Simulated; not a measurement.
# K2BrCl: the cost of one run

Method: DFT PBEsol, scalar-relativistic, plane waves, PAW.

## 1. Starting point

Symmetry: R-3m, No. 166, trigonal system. Conventional cell: a = 4.561 Å, b = 4.561 Å, c = 22.399 Å, α = 90.00°, β = 90.00°, γ = 120.00°. K (site symmetry 3m) is surrounded by 3 Cl at 3.18 Å and 3 Br at 3.28 Å. Around Br (site symmetry -3m) lie 6 K at 3.28 Å. Cl (site symmetry -3m) is surrounded by 6 K at 3.18 Å.

As a file:

```cif
data_structure
_symmetry_space_group_name_H-M 'P 1'
_symmetry_Int_Tables_number 1
_cell_length_a 7.9172
_cell_length_b 7.9172
_cell_length_c 7.9172
_cell_angle_alpha 33.484
_cell_angle_beta 33.484
_cell_angle_gamma 33.484
_cell_volume 134.53
loop_
_atom_site_label
_atom_site_type_symbol
_atom_site_fract_x
_atom_site_fract_y
_atom_site_fract_z
_atom_site_occupancy
K1 K 0.74619 0.74619 0.74619 1
K2 K 0.25381 0.25381 0.25381 1
Br1 Br 0.50000 0.50000 0.50000 1
Cl1 Cl 0.00000 0.00000 0.00000 1
```

The structure comes from the Materials Project (structure only).

## 2. A change within a subgroup

What differs from the listed cell: strain xx, yy, zz, yz, xz, xy = -1.3, +0.9, +5.8, +0.3, -0.4, +1.9 %; atoms moved by 0.10 Å root mean square, at most 0.14 Å.

input.yaml reads:

```yaml
crystal:
  lattice:
    - [2.2434601069, 1.3917869583, 7.8942487554]
    - [-2.2591031736, 1.3043018613, 7.9144551673]
    - [-0.0835858498, -2.6387466015, 7.8942395187]
  atoms:
    - { symbol: K, position: [0.7316092149, 0.7625160308, 0.7295758793] }
    - { symbol: K, position: [0.2704241207, 0.2374839692, 0.2683907851] }
    - { symbol: Br, position: [0.5041765522, 0.5, 0.4958234478] }
    - { symbol: Cl, position: [-0.0062098877, 0.0, 0.0062098877] }
basis:
  ecutwfc: 420
kpoints:
  mp_grid: { grid: [6, 6, 6] }
hamiltonian:
  xc: pbesol
scf:
  occupations: { method: gaussian, width: 0.02 }
output:
  forces: true
  stress: true
  eigenvalues: true
```

**Question.** How long does this run take on 1 thread of an Arm CPU, shared host, and how much memory does it need?

About 27 s, with a peak of 0.51 GiB.
